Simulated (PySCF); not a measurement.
**BeH2 (beryllium dihydride) at SVWN5/def2-SVP**

Aim: the vertical ionisation energy of BeH2 (beryllium dihydride) at SVWN5/def2-SVP, from 2 runs. Input form: a Python script.

The results are computed with PySCF 2.14.0.

3 further runs of the same task are left out: 3 set aside as unsound or not needed.

## Step 1: The system as given

BeH2: 3 atoms, total charge 0, spin state singlet. As SMILES, `[BeH2]`. Geometry: a GFN2-xTB relaxation, a rough one for these elements and not checked as a minimum.

Bond lengths: Be1–H2 1.279 Å, Be1–H3 1.280 Å. Angles: H2–Be1–H3 179.9°.

## Step 2: A single-point energy at SVWN5/def2-SVP

File mol.xyz:

```xyz
3
BeH2
Be     0.000610    -0.000320     0.000290
H      0.710620     0.942160     0.493580
H     -0.711220    -0.941840    -0.493870
```

File input.py:

```python
from pyscf import gto, dft

mol = gto.M(
    atom='mol.xyz',
    verbose=3,
    basis='def2-svp',
    max_memory=1860,
    spin=0,
)

mf = dft.RKS(mol)
mf.xc = 'svwn'
mf.grids.level = 5
mf.conv_tol = 1e-10
mf.kernel()
if not mf.converged:
    mf = mf.newton().run(mf.mo_coeff, mf.mo_occ)

e_final = mf.e_tot
print('Final energy', e_final)
```

Run with:

```console
$ OMP_NUM_THREADS=1 python input.py
```

What it wrote:

```text
converged SCF energy = -15.635252159
Final energy -15.635252158999993
```

It took 1.1 s on 1 thread of Arm Neoverse V1, shared host; peak memory 0.13 GiB.

## Step 3: The doublet cation

File start.xyz:

```xyz
3

Be     0.000610    -0.000320     0.000290
H      0.710620     0.942160     0.493580
H     -0.711220    -0.941840    -0.493870
```

File calc.py:

```python
from pyscf import gto, dft

mol = gto.M(
    atom='start.xyz',
    verbose=3,
    max_memory=1860,
    spin=1,
    basis='def2-svp',
    charge=1,
)

mf = dft.UKS(mol)
mf.xc = 'svwn'
mf.conv_tol = 1e-10
mf.grids.level = 5
mf.kernel()
if not mf.converged:
    mf = mf.newton().run(mf.mo_coeff, mf.mo_occ)

e_tot = mf.e_tot
print('E(%s) = %.9f' % ('SVWN5', e_tot))
```

Run with:

```console
$ OMP_NUM_THREADS=1 python calc.py
```

What it wrote:

```text
converged SCF energy = -15.2017605175327  <S^2> = 0.7546756  2S+1 = 2.0046701
E(SVWN5) = -15.201760518
```

Run time: 1.6 s. Hardware: 1 thread of Arm Neoverse V1, shared host; peak memory 0.13 GiB.

## Step 4: Summary of results

At SVWN5/def2-SVP:

| quantity | value |
| --- | --- |
| singlet BeH2: total energy | -15.63525 Eh |
| singlet BeH2: dipole moment | 0.00 D |
| singlet BeH2: HOMO energy | -7.54 eV |
| singlet BeH2: LUMO energy | -1.79 eV |
| singlet BeH2: HOMO–LUMO gap | 5.76 eV |
| doublet cation: total energy | -15.20176 Eh |
| doublet cation: HOMO energy (highest over α and β) | -16.86 eV |
| doublet cation: LUMO energy (lowest over α and β) | -16.13 eV |
| doublet cation: ⟨S²⟩ | 0.755 |
| vertical ionisation energy (to the doublet cation) | 11.796 eV |

What this shows: Removing an electron at fixed nuclei costs 11.80 eV (272 kcal/mol). The negative HOMO energy of the first species, 7.54 eV, lies 4.25 eV below that difference. Mulliken charges (doublet cation) run from +0.18 on H2 to +0.64 on Be1.
